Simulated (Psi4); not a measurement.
# CAM-B3LYP/6-311+G(d,p) run of CHBClN (SMILES N#CBCl)

What is the vertical singlet–triplet gap of CHBClN at CAM-B3LYP/6-311+G**? 

The calculation is run with Psi4 1.11.

4 further runs of the same task are left out: 4 set aside as unsound or not needed.

## (1) Starting point

CHBClN has 5 atoms, charge 0, and is taken as a singlet. As SMILES, `N#CBCl`. Geometry: relaxed at PBE0-D4/def2-TZVP.

Bond lengths: N1–C2 1.152 Å, C2–B3 1.528 Å, B3–Cl4 1.723 Å, B3–H5 1.187 Å. Angles: N1–C2–B3 178.6°, C2–B3–Cl4 119.2°, C2–B3–H5 120.7°, Cl4–B3–H5 120.1°.

## (2) Energy and gradient at CAM-B3LYP/6-311+G(d,p)

input.dat reads:

```
memory 1.6 GB

molecule geom {
  0 1
  N      1.99025955    -2.66659253     2.30206437
  C      0.97018539    -1.19222821     1.06618348
  B     -0.33372563     0.81201532    -0.55425667
  Cl    -3.01316831     0.00982658    -2.22269587
  H      0.48074633     2.89789501    -0.66934099
  units bohr
  symmetry c1
}

set basis 6-311+G**
set puream true
set e_convergence 1e-09
set d_convergence 1e-08
set scf_type pk
set dft_radial_points 99
set dft_spherical_points 590

E, wfn = gradient('cam-b3lyp', return_wfn=True)
oeprop(wfn, 'MAYER_INDICES', 'QUADRUPOLE', 'MULLIKEN_CHARGES')
```

Started as:

```bash
psi4 input.dat output.dat -n 1
```

output.dat:

```text
[...]
  Running in c1 symmetry.
[...]
  Nuclear repulsion =  106.510896853692174
[...]
  Multiplicity = 1
[...]
  Nalpha       = 18
  Nbeta        = 18
[...]
    Number of basis functions: 102
[...]
   @RKS iter   1:  -578.40039702498768   -7.30520e-01   4.86789e-03 ADIIS/DIIS
[...]
   @RKS iter  12:  -578.51916996939281   -1.21645e-11   6.71214e-09 DIIS
[...]
    Orbital Energies [Eh]
    ---------------------
    Doubly Occupied:
       1A   -101.659950     2A    -14.425134     3A    -10.292743
       4A     -9.578469     5A     -7.341142     6A     -7.337084
       7A     -7.333812     8A     -6.931219     9A     -1.020089
      10A     -0.966783    11A     -0.699882    12A     -0.559208
      13A     -0.522188    14A     -0.468943    15A     -0.466901
      16A     -0.432609    17A     -0.430124    18A     -0.409454
[...]
  @RKS Final Energy:  -578.51916996939281
   => Energetics <=
    Nuclear Repulsion Energy =            106.5108968536921736
    One-Electron Energy =               -1005.0200133583368824
    Two-Electron Energy =                 353.7677543570515013
    DFT Exchange-Correlation Energy =     -33.7778078217996978
    Empirical Dispersion Energy =           0.0000000000000000
    VV10 Nonlocal Energy =                  0.0000000000000000
    Total Energy =                       -578.5191699693929195
[...]
  -Total Gradient:
     Atom            X                  Y                   Z
    ------   -----------------  -----------------  -----------------
       1        0.002942107053    -0.004241835372     0.003559041118
       2       -0.003694370841     0.004694151487    -0.004257925211
       3       -0.003085036282    -0.003906693142    -0.000904782274
       4        0.002822711268     0.000581393920     0.001843867126
       5        0.001017468940     0.002865479029    -0.000235581377
[...]
 Multipole Moments:
 ------------------------------------------------------------------------------------
     Multipole            Electronic (a.u.)      Nuclear  (a.u.)        Total (a.u.)
 ------------------------------------------------------------------------------------
 L = 1.  Multiply by 2.5417464519 to convert [e a0] to [Debye]
 Dipole X            :         -1.7740641            1.3957032           -0.3783609
 Dipole Y            :          0.0241518            0.7599187            0.7840705
 Dipole Z            :         -1.2919010            0.7534152           -0.5384858
 Magnitude           :                                                    1.0236652
 L = 2.  Multiply by 1.3450342976 to convert [e a0^2] to [Debye ang]
 Quadrupole XX       :       -182.9966979          158.9359712          -24.0607266
 Quadrupole XY       :         63.7198415          -61.4857100            2.2341315
[...]
  Mulliken Charges: (a.u.)
   Center  Symbol    Alpha    Beta     Spin     Total
       1     N     3.61509  3.61509  0.00000 -0.23018
       2     C     2.97064  2.97064  0.00000  0.05872
       3     B     2.46457  2.46457  0.00000  0.07085
       4    CL     8.48992  8.48992  0.00000  0.02016
       5     H     0.45977  0.45977  0.00000  0.08045
   Total alpha = 18.00000, Total beta = 18.00000, Total charge =  0.00000
  Mayer Bond Indices:
[...]
```

Run time: 35 s. Hardware: 1 thread of AMD EPYC 7R43 (Zen 3), shared host; peak memory 0.74 GiB.

## (3) The triplet: a single-point energy at UCAM-B3LYP/6-311+G(d,p)

chbcln.xyz reads:

```xyz
5
CHBClN
N      1.053200    -1.411100     1.218200
C      0.513400    -0.630900     0.564200
B     -0.176600     0.429700    -0.293300
Cl    -1.594500     0.005200    -1.176200
H      0.254400     1.533500    -0.354200
```

chbcln.py reads:

```python
import psi4

psi4.set_memory('1600 MB')
psi4.set_num_threads(1)
psi4.set_output_file('psi4.out', False)

with open('chbcln.xyz') as f:
    atoms = ''.join(f.readlines()[2:])
m = psi4.geometry('0 3\n' + atoms + 'symmetry c1\nno_reorient\nno_com')

options = {'basis': '6-311+G**', 'reference': 'uks', 'puream': True, 'e_convergence': 1e-09, 'd_convergence': 1e-08, 'scf_type': 'pk', 'dft_radial_points': 99, 'dft_spherical_points': 590, 'maxiter': 200}
psi4.set_options(options)

e, wfn = psi4.energy('cam-b3lyp', return_wfn=True)
psi4.oeprop(wfn, 'DIPOLE', 'MAYER_INDICES', 'WIBERG_LOWDIN_INDICES', title='CAM-B3LYP')
print('E =', round(e, 9))
for k, v in sorted(psi4.core.scalar_variables().items()):
    print(f'{k:45s} {v:18.10f}')
```

Started as:

```bash
python chbcln.py
```

psi4.out:

```text
[...]
  Running in c1 symmetry.
[...]
  Nuclear repulsion =  106.510896882930652
[...]
  Multiplicity = 3
[...]
  Nalpha       = 19
  Nbeta        = 17
[...]
    Number of basis functions: 102
[...]
   @UKS iter   1:  -578.02688531071169   -3.57008e-01   7.08187e-03 ADIIS/DIIS
[...]
   @UKS iter  23:  -578.34234045135270   -3.75167e-12   2.55503e-09 DIIS
[...]
   @S^2 Observed:                2.014804307E+00
[...]
    Orbital Energies [Eh]
    ---------------------
    Alpha Occupied:
       1A   -101.731802     2A    -14.393976     3A    -10.281541
       4A     -9.647365     5A     -7.415204     6A     -7.406096
       7A     -7.401394     8A     -6.879316     9A     -1.024495
      10A     -0.998744    11A     -0.702602    12A     -0.589549
      13A     -0.554137    14A     -0.506526    15A     -0.488071
      16A     -0.442853    17A     -0.435165    18A     -0.416678
      19A     -0.242733
    Alpha Virtual:
      20A      0.008544    21A      0.031571    22A      0.042023
      23A      0.049480    24A      0.062077    25A      0.084363
[...]
  @UKS Final Energy:  -578.34234045135270
   => Energetics <=
    Nuclear Repulsion Energy =            106.5108968829306519
    One-Electron Energy =               -1004.3525774644858757
    Two-Electron Energy =                 353.2438200419903751
    DFT Exchange-Correlation Energy =     -33.7444799117877992
    Empirical Dispersion Energy =           0.0000000000000000
    VV10 Nonlocal Energy =                  0.0000000000000000
    Total Energy =                       -578.3423404513526975
[...]
 Multipole Moments:
 ------------------------------------------------------------------------------------
     Multipole            Electronic (a.u.)      Nuclear  (a.u.)        Total (a.u.)
 ------------------------------------------------------------------------------------
 L = 1.  Multiply by 2.5417464519 to convert [e a0] to [Debye]
 Dipole X            :         31.5650082          -32.6588138           -1.0938056
 Dipole Y            :         19.7006444          -18.6944936            1.0061507
 Dipole Z            :         17.5835156          -18.7149027           -1.1313871
 Magnitude           :                                                    1.8678294
[...]
```

The script printed:

```text
E = -578.342340451
CURRENT ENERGY                                   -578.3423404514
CURRENT REFERENCE ENERGY                         -578.3423404514
DD SOLVATION ENERGY                                 0.0000000000
DFT FUNCTIONAL TOTAL ENERGY                      -578.3423404514
DFT TOTAL ENERGY                                 -578.3423404514
DFT VV10 ENERGY                                     0.0000000000
DFT XC ENERGY                                     -33.7444799118
GRID ELECTRONS ALPHA                               19.0000000680
GRID ELECTRONS BETA                                16.9999999875
GRID ELECTRONS TOTAL                               36.0000000555
NUCLEAR REPULSION ENERGY                          106.5108968829
ONE-ELECTRON ENERGY                             -1004.3525774645
PCM POLARIZATION ENERGY                             0.0000000000
PE ENERGY                                           0.0000000000
SCF ITERATION ENERGY                             -578.3423404514
SCF ITERATIONS                                     23.0000000000
SCF TOTAL ENERGY                                 -578.3423404514
TWO-ELECTRON ENERGY                               353.2438200420
XC GRID RADIAL POINTS                              99.0000000000
XC GRID SPHERICAL POINTS                          590.0000000000
XC GRID TOTAL POINTS                           283379.0000000000
```

Wall time 66 s (1 thread of AMD EPYC 7R43 (Zen 3), shared host); peak memory 0.75 GiB.

## (4) Summary of results

At CAM-B3LYP/6-311+G**:

| quantity | value |
| --- | --- |
| singlet: total energy | -578.51917 Eh |
| singlet: dipole moment | 2.60 D |
| singlet: HOMO energy | -11.14 eV |
| singlet: LUMO energy | -2.11 eV |
| singlet: HOMO–LUMO gap | 9.03 eV |
| singlet: largest force on an atom | 0.377 eV/Å |
| triplet: total energy | -578.34234 Eh |
| triplet: dipole moment | 4.75 D |
| triplet: HOMO energy (highest over α and β) | -6.61 eV |
| triplet: ⟨S²⟩ | 2.015 |
| vertical energy of the triplet above the singlet | 4.812 eV |

At this shape the triplet lies 4.81 eV (464 kJ/mol) above the singlet. The largest force (singlet) is 0.38 eV/Å: the shape isn't a stationary point for this species at this level. Mulliken charges (singlet) run from -0.23 on N1 to +0.08 on H5; in a basis this large or diffuse they mean little.
